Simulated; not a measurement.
# Re2Sb3: one candidate structure

Where does Re2Sb3 go from the start given, A-type sesquioxide type (P-3m1, No. 164)?

Program: an electronic-structure code. Level of theory: DFT PBE, scalar-relativistic, plane waves, PAW. These are calculated values, not measurements.

## Step 1: The system as given

Symmetry: P-3m1, No. 164, trigonal system. The conventional cell has a = 4.336 Å, b = 4.336 Å, c = 6.746 Å, α = 90.00°, β = 90.00°, γ = 120.00°. Around Re (site symmetry 3m) lie 7 Sb at 2.61 to 3.00 Å. Sb (site symmetry -3m) is surrounded by 6 Re at 3.00 Å. Around Sb (site symmetry 3m) lie 4 Re at 2.61 to 2.70 Å.

As a file:

```cif
data_structure
_symmetry_space_group_name_H-M 'P 1'
_symmetry_Int_Tables_number 1
_cell_length_a 4.3357
_cell_length_b 4.3357
_cell_length_c 6.7457
_cell_angle_alpha 90.000
_cell_angle_beta 90.000
_cell_angle_gamma 120.000
_cell_volume 109.82
loop_
_atom_site_label
_atom_site_type_symbol
_atom_site_fract_x
_atom_site_fract_y
_atom_site_fract_z
_atom_site_occupancy
Re1 Re 0.33333 0.66667 0.24500 1
Re2 Re 0.66667 0.33333 0.75500 1
Sb1 Sb 0.00000 0.00000 0.00000 1
Sb2 Sb 0.33333 0.66667 0.64500 1
Sb3 Sb 0.66667 0.33333 0.35500 1
```

## Step 2: Quick check of gap, pressure and forces

Input file input.yaml:

```yaml
crystal:
  lattice:
    - [4.3357395027, 0.0, 0.0]
    - [-2.1678697513, 3.7548605535, 0.0]
    - [0.0, 0.0, 6.7457063836]
  atoms:
    - { symbol: Re, position: [0.3333333333, 0.6666666667, 0.245] }
    - { symbol: Re, position: [0.6666666667, 0.3333333333, 0.755] }
    - { symbol: Sb, position: [0.0, 0.0, 0.0] }
    - { symbol: Sb, position: [0.3333333333, 0.6666666667, 0.645] }
    - { symbol: Sb, position: [0.6666666667, 0.3333333333, 0.355] }
basis:
  ecutwfc: 420
kpoints:
  mp_grid: { grid: [6, 6, 4] }
hamiltonian:
  xc: pbe
scf:
  occupations: { method: gaussian, width: 0.1 }
  lower_state_search: "off"
output:
  forces: true
  stress: true
  eigenvalues: true
```

Started as:

```sh
$ dft run input.yaml --threads 1 --pin off --max-ram 2560MiB --backend cpu --events-out ev --progress --plain --runs-dir out
```

The program printed (excerpt; [...] marks lines left out):

```text
Warning: RAYON_NUM_THREADS=1 ignored (pool sized by the plan → 1); use --threads N
[...]
Pseudopotentials: kind: paw
Pseudopotential: Re, paw, valence charge 15, recommended cutoff 420 eV (normal), Re.paw
Pseudopotential: Sb, paw, valence charge 15, recommended cutoff 420 eV (normal), Sb.paw
Functional definition: PBE
[...]
Crystal: 5 atoms, lattice volume = 109.821 Å³
Basis set: ecut = 420 eV, 2189 PW (Γ), exchange–correlation on 60×60×96 points (8 copies of the dense FFT grid, shifted against one another)
Bands: 45, of which v1, the nominal top of the filled ones, is band 38 counted from 1 (37 counted from 0)
Symmetry: 12 space group operations
Space group: P-3m1 (ITA 164), of the structure as read, at distance tolerance 4.8e-5 Å
k-points: 24 of 144
[...]
SCF iter   1: F=—  HF=-41185.393473 eV  |F-HF|=—  |Δ(HF+E_count)|=         —  Δρ=6.85e-3  dr2=1.38e-1  ethr=1.77e-3  ⟨swp⟩=7.1  Hψ=4130  notcnv=0
[...]
SCF iter   7: F=-41185.375956 eV  HF=-41185.375956 eV  |F-HF|=3.06e-9  |Δ(HF+E_count)|=   8.13e-8  Δρ=3.91e-6  dr2=1.49e-8  ethr=1.33e-10  ⟨swp⟩=10.3  Hψ=4516  notcnv=0
[...]
SCF converged after 7 iterations
Free energy (F): -41185.375956 eV
[...]
E sigma→0 (E₀):  -41185.364895 eV
Entropy (-TS):   -0.022121 eV (-4.424 meV/atom)
Fermi energy:    14.726212 eV
[...]
--- Forces (eV/Å), atoms counted from 1 ---
  atom   1  Re    -0.00000000     0.00000000    -1.32228541
  atom   2  Re     0.00000000    -0.00000000     1.32228541
  atom   3  Sb     0.00000000    -0.00000000     0.00000000
  atom   4  Sb    -0.00000000    -0.00000000    -0.43095337
  atom   5  Sb     0.00000000     0.00000000     0.43095337
[...]
--- Stress (GPa, compression-positive) ---
        4.880156      -0.000000       0.000000
        0.000000       4.880156      -0.000000
        0.000000      -0.000000       4.818540
  P = ⅓ Tr σ = 4.8596 GPa (48.596 kbar)
--- Band table (eV; the first three rows and the last of 24) ---
[...]
```

Run time: 3.4 s. Hardware: 1 thread of Intel Xeon 6975P-C (Granite Rapids), shared host; peak memory 0.44 GiB.

Read-out: pressure 4.9 GPa, largest force 1.32 eV/Å, gap on this mesh none (metal). With stress or forces this large, a rough relaxation on a coarse mesh goes ahead of the careful one.

## Step 3: Rough relaxation on the coarse mesh

input.yaml, as its differences from that of step 2:

```diff
@@ -24 +24,6 @@
   eigenvalues: true
+relax:
+  adjacent_minimum: "off"
+  f_tol: 0.04
+  max_steps: 70
+  cell: { stress_tol: 0.4 }
```

Started as:

```sh
$ dft run input.yaml --threads 1 --pin off --max-ram 2560MiB --backend cpu --events-out ev --progress --plain --runs-dir out
```

The program printed:

```text
Warning: RAYON_NUM_THREADS=1 ignored (pool sized by the plan → 1); use --threads N
Engine: dft, x86_64-unknown-linux-gnu
[... 4 set-up lines as earlier in the session ...]
  parameter kappa = 0.804
  parameter beta = 0.06672455060314922
  exchange = pbe_x(kappa = kappa, mu = beta*pi^2/3)
  correlation = pbe_c(beta = beta)
Crystal: 5 atoms, lattice volume = 109.821 Å³
Basis set: ecut = 420 eV, 2189 PW (Γ), exchange–correlation on 60×60×96 points (8 copies of the dense FFT grid, shifted against one another)
Bands: 45, of which v1, the nominal top of the filled ones, is band 38 counted from 1 (37 counted from 0)
[... 2 set-up lines as earlier in the session ...]
k-points: 24 of 144
Non-local potential: Re, projectors of the file, l = 0: 3, l = 1: 2, l = 2: 2, l = 3: 1
Non-local potential: Sb, projectors of the file, l = 0: 2, l = 1: 2, l = 2: 2, l = 3: 2
PAW form: soft (Blöchl's): semilocal exchange-correlation on the pseudo side does not see the compensation charge
PAW one-centre angular grid: Re, 590 points (default); XC on 64 Gauss nodes
PAW one-centre angular grid: Sb, 590 points (default); XC on 64 Gauss nodes
Initial density: superposition of atomic densities (neutral atoms: chi_scale 0, normalization atom), corrected by the library's trained network
Initial wavefunctions: pseudopotential atomic-orbital guess
Functional: x = pbe(κ = 0.804, μ = 0.2195149727645171), c = pbe(β = 0.06672455060314922)
SCF iter   1: F=—  HF=-41185.393473 eV  |F-HF|=—  |Δ(HF+E_count)|=         —  Δρ=6.85e-3  dr2=1.38e-1  ethr=1.77e-3  ⟨swp⟩=7.1  Hψ=4130  notcnv=0
preconditioner: auto → LDOS  [metal: Δε(μ)=0.033 eV  Ē_g=6.560 eV  σ=0.100 eV  W_gap=0.18  n_scr=34 (ndim 8)  ℏωp=19.1 eV  f_vac=0.015  D(μ)=4.45/eV (n_scr^D=34)  β→1.0]
SCF iter   2: F=—  HF=-41185.382501 eV  |F-HF|=—  |Δ(HF+E_count)|=   1.10e-2  Δρ=3.42e-3  dr2=2.96e-2  ethr=1.84e-4  ⟨swp⟩=2.0  Hψ=1675  notcnv=0  defer=41
SCF iter   3: F=—  HF=-41185.377167 eV  |F-HF|=—  |Δ(HF+E_count)|=   5.33e-3  Δρ=1.34e-3  dr2=6.36e-3  ethr=3.95e-5  ⟨swp⟩=2.0  Hψ=1849  notcnv=0  defer=41
SCF iter   4: F=—  HF=-41185.376040 eV  |F-HF|=—  |Δ(HF+E_count)|=   1.13e-3  Δρ=3.79e-4  dr2=4.47e-4  ethr=8.48e-6  ⟨swp⟩=2.0  Hψ=1589  notcnv=0  defer=41
SCF iter   5: F=—  HF=-41185.375969 eV  |F-HF|=—  |Δ(HF+E_count)|=   7.11e-5  Δρ=8.17e-5  dr2=1.71e-5  ethr=5.96e-7  ⟨swp⟩=2.0  Hψ=1275  notcnv=0  defer=41
SCF iter   6: F=—  HF=-41185.375956 eV  |F-HF|=—  |Δ(HF+E_count)|=   1.30e-5  Δρ=2.02e-5  dr2=4.05e-7  ethr=2.28e-8  ⟨swp⟩=2.0  Hψ=1348  notcnv=0  defer=30
SCF iter   7: F=-41185.375956 eV  HF=-41185.375956 eV  |F-HF|=3.15e-9  |Δ(HF+E_count)|=   8.08e-8  Δρ=3.92e-6  dr2=1.50e-8  ethr=1.33e-10  ⟨swp⟩=10.3  Hψ=4521  notcnv=0
SCF 1 converged in 7 iterations: F = -41185.375956 eV  dr2 = 1.50e-8
relax step   1: F+E_penalty+E_count = -41185.37595598 eV  Δ(F+E_penalty+E_count) = +0.000e0 eV  max|allowed force component| = 1.322e0 eV/Å  Δτ_max = 0.0000 Å  P = +4.860 GPa  Ω = 109.821 Å³  (7 SCF iters, dr2 threshold 1.00e-7 eV, accepted)
Crystal: 5 atoms, lattice volume = 114.914 Å³
Basis set: ecut = 420 eV, 2273 PW (Γ), exchange–correlation on 60×60×96 points (8 copies of the dense FFT grid, shifted against one another)
Initial density: handed on by an earlier stage of this run
Initial wavefunctions: those handed on with the density
iter 1 solved again at ethr=9.96e-4 eV; its pass at ethr=3.10e-3 eV (dr2=7.47e-1 eV) is discarded
SCF iter   1: F=—  HF=-41185.791158 eV  |F-HF|=—  |Δ(HF+E_count)|=         —  Δρ=1.77e-2  dr2=7.53e-1  ethr=9.96e-4  ⟨swp⟩=1.0  Hψ=5412  notcnv=0
preconditioner: auto → LDOS  [metal: Δε(μ)=0.019 eV  Ē_g=6.217 eV  σ=0.100 eV  W_gap=0.11  n_scr=34 (ndim 8)  ℏωp=18.7 eV  f_vac=0.019  D(μ)=7.72/eV (n_scr^D=96)  β→1.0]
SCF iter   2: F=—  HF=-41185.703449 eV  |F-HF|=—  |Δ(HF+E_count)|=   8.77e-2  Δρ=8.70e-3  dr2=1.64e-1  ethr=9.96e-4  ⟨swp⟩=3.1  Hψ=1713  notcnv=0
SCF iter   3: F=—  HF=-41185.675017 eV  |F-HF|=—  |Δ(HF+E_count)|=   2.84e-2  Δρ=3.45e-3  dr2=3.71e-2  ethr=2.19e-4  ⟨swp⟩=2.1  Hψ=1997  notcnv=0  defer=27
SCF iter   4: F=—  HF=-41185.668416 eV  |F-HF|=—  |Δ(HF+E_count)|=   6.60e-3  Δρ=9.35e-4  dr2=3.43e-3  ethr=4.95e-5  ⟨swp⟩=2.0  Hψ=1590  notcnv=0  defer=27
SCF iter   5: F=—  HF=-41185.667933 eV  |F-HF|=—  |Δ(HF+E_count)|=   4.83e-4  Δρ=2.56e-4  dr2=1.55e-4  ethr=4.57e-6  ⟨swp⟩=2.0  Hψ=1288  notcnv=0  defer=27
SCF iter   6: F=—  HF=-41185.667870 eV  |F-HF|=—  |Δ(HF+E_count)|=   6.28e-5  Δρ=6.77e-5  dr2=6.54e-6  ethr=2.07e-7  ⟨swp⟩=2.0  Hψ=1623  notcnv=0  defer=27
SCF iter   7: F=-41185.667869 eV  HF=-41185.667869 eV  |F-HF|=1.29e-7  |Δ(HF+E_count)|=   6.09e-7  Δρ=1.54e-5  dr2=3.10e-7  ethr=6.67e-10  ⟨swp⟩=7.5  Hψ=5352  notcnv=0
SCF 2 converged in 7 iterations: F = -41185.667869 eV  dr2 = 3.10e-7
relax step   2: F+E_penalty+E_count = -41185.66786915 eV  Δ(F+E_penalty+E_count) = -2.919e-1 eV  max|allowed force component| = 3.622e-1 eV/Å  Δτ_max = 0.1954 Å  P = -5.864 GPa  Ω = 114.914 Å³  energy of the carried Pulay correction = -2.390e-3 eV  (7 SCF iters, dr2 threshold 5.00e-7 eV, accepted)
Crystal: 5 atoms, lattice volume = 111.653 Å³
Basis set: ecut = 420 eV, 2199 PW (Γ), exchange–correlation on 60×60×96 points (8 copies of the dense FFT grid, shifted against one another)
iter 1 solved again at ethr=7.13e-4 eV; its pass at ethr=3.10e-3 eV (dr2=5.35e-1 eV) is discarded
SCF iter   1: F=—  HF=-41186.247432 eV  |F-HF|=—  |Δ(HF+E_count)|=         —  Δρ=1.51e-2  dr2=5.43e-1  ethr=7.13e-4  ⟨swp⟩=1.0  Hψ=5308  notcnv=0
preconditioner: auto → LDOS  [metal: Δε(μ)=0.030 eV  Ē_g=6.365 eV  σ=0.100 eV  W_gap=0.17  n_scr=34 (ndim 8)  ℏωp=18.9 eV  f_vac=0.021  D(μ)=4.82/eV (n_scr^D=34)  β→1.0]
SCF iter   2: F=—  HF=-41186.197941 eV  |F-HF|=—  |Δ(HF+E_count)|=   4.95e-2  Δρ=8.15e-3  dr2=2.06e-1  ethr=7.13e-4  ⟨swp⟩=3.0  Hψ=1725  notcnv=0
SCF iter   3: F=—  HF=-41186.160266 eV  |F-HF|=—  |Δ(HF+E_count)|=   3.77e-2  Δρ=1.89e-3  dr2=8.80e-3  ethr=2.74e-4  ⟨swp⟩=2.5  Hψ=1913  notcnv=0  defer=30
SCF iter   4: F=—  HF=-41186.158608 eV  |F-HF|=—  |Δ(HF+E_count)|=   1.66e-3  Δρ=3.90e-4  dr2=1.72e-4  ethr=1.17e-5  ⟨swp⟩=2.0  Hψ=1724  notcnv=0  defer=30
SCF iter   5: F=—  HF=-41186.158603 eV  |F-HF|=—  |Δ(HF+E_count)|=   4.50e-6  Δρ=1.22e-4  dr2=1.50e-5  ethr=2.29e-7  ⟨swp⟩=2.0  Hψ=1760  notcnv=0  defer=30
SCF iter   6: F=-41186.158606 eV  HF=-41186.158605 eV  |F-HF|=4.12e-7  |Δ(HF+E_count)|=   2.28e-6  Δρ=2.62e-5  dr2=4.35e-7  ethr=6.67e-10  ⟨swp⟩=7.9  Hψ=5745  notcnv=0
SCF 3 converged in 6 iterations: F = -41186.158606 eV  dr2 = 4.35e-7
relax step   3: F+E_penalty+E_count = -41186.15860575 eV  Δ(F+E_penalty+E_count) = -4.907e-1 eV  max|allowed force component| = 8.159e-1 eV/Å  Δτ_max = 0.1539 Å  P = -6.055 GPa  Ω = 111.653 Å³  energy of the carried Pulay correction = -8.726e-4 eV  (6 SCF iters, dr2 threshold 5.00e-7 eV, accepted)
[... 12 lines left out ...]
relax step   4: F+E_penalty+E_count = -41186.67671498 eV  Δ(F+E_penalty+E_count) = -5.181e-1 eV  max|allowed force component| = 6.628e-1 eV/Å  Δτ_max = 0.1457 Å  P = -2.020 GPa  Ω = 106.113 Å³  energy of the carried Pulay correction = +1.811e-3 eV  (7 SCF iters, dr2 threshold 5.00e-7 eV, accepted)
[... 11 lines left out ...]
relax step   5: F+E_penalty+E_count = -41186.84944937 eV  Δ(F+E_penalty+E_count) = -1.727e-1 eV  max|allowed force component| = 9.903e-2 eV/Å  Δτ_max = 0.1044 Å  P = +2.114 GPa  Ω = 102.831 Å³  energy of the carried Pulay correction = +3.466e-3 eV  (6 SCF iters, dr2 threshold 5.00e-7 eV, accepted)
[... 10 lines left out ...]
relax step   6: F+E_penalty+E_count = -41186.85873346 eV  Δ(F+E_penalty+E_count) = -9.284e-3 eV  max|allowed force component| = 5.246e-2 eV/Å  Δτ_max = 0.0158 Å  P = -0.035 GPa  Ω = 104.310 Å³  energy of the carried Pulay correction = +2.714e-3 eV  (5 SCF iters, dr2 threshold 5.00e-7 eV, accepted)
[... 9 lines left out ...]
relax step   7: F+E_penalty+E_count = -41186.85903477 eV  Δ(F+E_penalty+E_count) = -3.013e-4 eV  max|allowed force component| = 2.200e-2 eV/Å  Δτ_max = 0.0072 Å  P = -0.021 GPa  Ω = 104.303 Å³  energy of the carried Pulay correction = +2.718e-3 eV  (5 SCF iters, dr2 threshold 1.72e-7 eV, accepted)
Basis set: ecut = 420 eV, 2041 PW (Γ), exchange–correlation on 64×64×80 points (8 copies of the dense FFT grid, shifted against one another)
Initial wavefunctions: pseudopotential atomic-orbital guess (no wavefunctions were taken with the density)
iter 1 solved again at ethr=1.04e-7 eV; its pass at ethr=3.10e-3 eV (dr2=7.79e-5 eV) is discarded
SCF iter   1: F=—  HF=-41186.857914 eV  |F-HF|=—  |Δ(HF+E_count)|=         —  Δρ=2.37e-4  dr2=6.46e-6  ethr=1.04e-7  ⟨swp⟩=4.0  Hψ=7318  notcnv=0
preconditioner: auto → LDOS  [metal: Δε(μ)=0.098 eV  Ē_g=6.870 eV  σ=0.100 eV  W_gap=0.46  n_scr=22 (ndim 8)  ℏωp=19.6 eV  f_vac=0.024  D(μ)=3.35/eV (n_scr^D=22)  β→1.0]
SCF iter   2: F=—  HF=-41186.857897 eV  |F-HF|=—  |Δ(HF+E_count)|=   1.74e-5  Δρ=3.55e-5  dr2=6.10e-7  ethr=8.62e-9  ⟨swp⟩=2.0  Hψ=1981  notcnv=0
SCF iter   3: F=—  HF=-41186.857897 eV  |F-HF|=—  |Δ(HF+E_count)|=   2.14e-7  Δρ=1.23e-5  dr2=1.13e-7  ethr=8.14e-10  ⟨swp⟩=2.0  Hψ=1980  notcnv=0
SCF iter   4: F=—  HF=-41186.857897 eV  |F-HF|=—  |Δ(HF+E_count)|=   3.65e-8  Δρ=2.41e-6  dr2=3.95e-9  ethr=1.51e-10  ⟨swp⟩=2.8  Hψ=1859  notcnv=0
SCF iter   5: F=-41186.857897 eV  HF=-41186.857897 eV  |F-HF|=1.24e-10  |Δ(HF+E_count)|=   1.28e-9  Δρ=3.22e-7  dr2=1.42e-10  ethr=4.27e-12  ⟨swp⟩=5.4  Hψ=3709  notcnv=0
SCF 8 converged in 5 iterations: F = -41186.857897 eV  dr2 = 1.42e-10
relax step   8: F+E_penalty+E_count = -41186.85789688 eV  Δ(F+E_penalty+E_count) = +1.138e-3 eV  max|allowed force component| = 2.198e-2 eV/Å  Δτ_max = 0.0000 Å  P = -0.037 GPa  Ω = 104.303 Å³  stress off target by 5.59e-2 GPa  SCF on the basis re-selected at this cell (its energy is not comparable with the rows above)  (5 SCF iters)
basis re-selected at this cell: Δ(F+E_penalty+E_count) = +1.138e-3 eV, ΔP = -0.015 GPa vs the last step (what re-selecting the basis moved, of the pressure what is left beyond the Pulay correction that the steps carried, after the strain that the cell walked since its last selection, with what the two solves' SCF thresholds leave and, on support functions, any second-order correction that the steps lacked; it is no measure of the basis error at this ecutwfc). The dense FFT grid was sized anew with the basis: this SCF ran on 32×32×40 points, the steps before it on 30×30×48, so part of this shift can come from that change (see relax.cell in the input reference). This SCF's stress stands 5.59e-2 GPa from its target on what of the cell is left free (relax.cell.stress_tol is 4.00e-1 GPa) and its largest allowed force component is 2.20e-2 eV/Å (relax.f_tol is 4.00e-2 eV/Å): within both
SCF converged after 5 iterations
Free energy (F): -41186.857897 eV
Harris-Foulkes:  -41186.857897 eV  (|F-HF|=1.24e-10)
Internal energy: -41186.841129 eV  (E = F + TS)
E sigma→0 (E₀):  -41186.849513 eV
Entropy (-TS):   -0.016768 eV (-3.354 meV/atom)
Fermi energy:    15.907192 eV
--- Per-component energies (eV) ---
  E_band       = -624.136587
  E_kinetic    = 1705.177987
  E_local      = -6405.293711  (includes V_loc(G=0)·N_el)
  E_nonlocal   = 1196.286733
  E_hartree    = 2778.847235
  E_xc         = -1222.115853
  E_vxc        = -896.306040  (∫ρ·V_xc dr)
  E_paw        = -31052.005173  (= ΣΔE_a)
  E_vpaw       = -1781.695666  (= ΣTr[D̂ρ^β])
  E_aug_tail   = -0.000161  (compensation charges beyond the density's cutoff)
  E_ewald      = -8187.738185
  E_smearing   = -0.016768  (= −TS)
  E_closure    = 0.000000  (closes the sum)
  Σ components = -41186.857897   (vs F -41186.857897, Δ=0.00e0)
--- Forces (eV/Å), atoms counted from 1 ---
  atom   1  Re     0.00000000     0.00000000     0.00871693
  atom   2  Re    -0.00000000    -0.00000000    -0.00871693
  atom   3  Sb    -0.00000000    -0.00000000     0.00000000
  atom   4  Sb     0.00000000     0.00000000     0.02198233
  atom   5  Sb    -0.00000000    -0.00000000    -0.02198233
  max |Σ_I F_I| component: 4.63e-18 eV/Å
--- Stress (GPa, compression-positive) ---
       -0.027326      -0.000000       0.000000
       -0.000000      -0.027326       0.000000
        0.000000       0.000000      -0.055919
  P = ⅓ Tr σ = -0.0369 GPa (-0.369 kbar)
--- Band table (eV; the first three rows and the last of 24) ---
  k-point 0: bands = ["-63.6593", "-63.6525", "-25.6546", "-25.6192", "-25.6192", "-25.5952", "-25.5621", "-25.5621", "-13.3308", "-13.3308", "-13.3100", "-13.2717", "-13.2717", "-13.2699", "-13.2515", "-13.2515", "-13.2250", "-13.2201", "-13.2201", "-13.2074", "-13.2074", "-13.1836", "-13.1836", "2.8119", "6.6128", "6.6226", "10.7969", "10.7969", "12.4515", "12.4515", "13.5338", "13.5338", "13.7213", "14.0090", "15.0757", "15.7085", "15.7085", "15.9926", "17.3258", "17.3258", "17.4864", "17.4864", "17.5583", "20.2265", "20.2265"]
  k-point 1: bands = ["-63.6593", "-63.6525", "-25.6547", "-25.6192", "-25.6192", "-25.5960", "-25.5622", "-25.5622", "-13.3215", "-13.3215", "-13.3106", "-13.2751", "-13.2751", "-13.2640", "-13.2552", "-13.2552", "-13.2346", "-13.2346", "-13.2259", "-13.2085", "-13.2085", "-13.1700", "-13.1700", "3.0803", "5.1933", "8.1901", "10.6634", "10.6634", "12.1988", "12.5982", "12.5982", "13.5693", "13.7050", "13.7050", "15.4704", "15.4704", "15.7316", "16.7935", "16.8706", "16.8706", "17.9540", "18.4645", "18.4645", "19.8440", "19.8440"]
  k-point 2: bands = ["-63.6593", "-63.6525", "-25.6548", "-25.6192", "-25.6192", "-25.5968", "-25.5621", "-25.5621", "-13.3110", "-13.3031", "-13.3031", "-13.2885", "-13.2885", "-13.2639", "-13.2639", "-13.2576", "-13.2381", "-13.2381", "-13.2274", "-13.2097", "-13.2097", "-13.1613", "-13.1613", "3.6302", "4.2416", "9.6564", "10.4295", "10.5532", "10.5532", "12.6568", "12.6568", "13.4780", "14.2963", "14.2963", "14.6873", "14.6873", "15.4955", "17.2136", "17.2136", "18.2631", "18.4274", "19.0110", "19.0110", "19.2789", "19.2789"]
  k-point 23: bands = ["-63.6558", "-63.6558", "-25.6504", "-25.6504", "-25.6314", "-25.5671", "-25.5671", "-25.5533", "-13.3061", "-13.3040", "-13.3040", "-13.2858", "-13.2605", "-13.2605", "-13.2472", "-13.2472", "-13.2386", "-13.2309", "-13.2309", "-13.2239", "-13.2074", "-13.2074", "-13.1840", "5.6660", "6.0732", "6.0732", "9.0694", "9.0694", "10.2673", "12.5679", "12.5679", "13.6726", "13.8568", "14.3737", "14.8649", "14.8649", "15.2920", "15.2920", "17.8806", "17.8806", "17.9577", "18.5129", "19.6296", "20.8981", "20.8981"]
--- Relaxed structure (7 steps of the walk, 7 accepted, 1 SCFs on fresh bases) ---
  F+E_penalty+E_count = -41186.85789688 eV   max|allowed force component| = 2.198e-2 eV/Å   (the final SCF, on the basis selected at the relaxed cell)
  cell:  # Å, volume = 104.3026 Å³
    - [4.51446504812964, -3.0057659488880883e-11, -1.1496993225203336e-17]
    - [-2.25723252403879, 3.9096414161922364, 2.299398645040666e-17]
    - [-1.7887453926274512e-17, 3.09819790188312e-17, 5.909516749792588]
  atoms:
    - { symbol: Re, position: [0.3333333333333334, 0.6666666666666666, 0.15935575415687883] }
    - { symbol: Re, position: [0.6666666666666669, 0.3333333333333333, 0.8406442458431213] }
    - { symbol: Sb, position: [8.023905271073717e-34, 4.7124203719741547e-35, 1.1315024491511508e-18] }
    - { symbol: Sb, position: [0.3333333333333334, 0.6666666666666666, 0.6535754081823895] }
    - { symbol: Sb, position: [0.6666666666666669, 0.3333333333333333, 0.3464245918176108] }
```

Run time: 31 s. Hardware: 1 thread of Intel Xeon 6975P-C (Granite Rapids), shared host; peak memory 0.46 GiB.

The steps of the relaxation:

| step | E - E(step 1) (eV/cell) | largest force component (eV/Å) | pressure (GPa) | volume (Å³) |
| --- | --- | --- | --- | --- |
| 1 | 0.0000 | 1.3223 | 4.86 | 109.82 |
| 2 | -0.2919 | 0.3622 | -5.86 | 114.91 |
| 3 | -0.7826 | 0.8159 | -6.05 | 111.65 |
| 4 | -1.3008 | 0.6628 | -2.02 | 106.11 |
| 5 | -1.4735 | 0.0990 | 2.11 | 102.83 |
| 6 | -1.4828 | 0.0525 | -0.04 | 104.31 |
| 7 | -1.4831 | 0.0220 | -0.02 | 104.30 |
| 8 | -1.4819 | 0.0220 | -0.04 | 104.30 |

Step 1 is the start. Step 8 repeats the geometry before it on a plane-wave basis chosen anew for that cell, so its energy need not be comparable with the rows above.

|  | before | after | change |
| --- | --- | --- | --- |
| a (Å) | 4.336 | 4.514 | +4.1 % |
| b (Å) | 4.336 | 4.514 | +4.1 % |
| c (Å) | 6.746 | 5.910 | -12.4 % |
| volume (Å³/atom) | 21.96 | 20.86 | -5.0 % |
| shortest distance (Å) | 2.611 | 2.771 | +6.1 % |
| space group (0.01 Å) | P-3m1 | P-3m1 | same |

The run keeps the 12 symmetry operations of the start, so it could not have lowered the symmetry.

(Continued in part 2 of 2.)
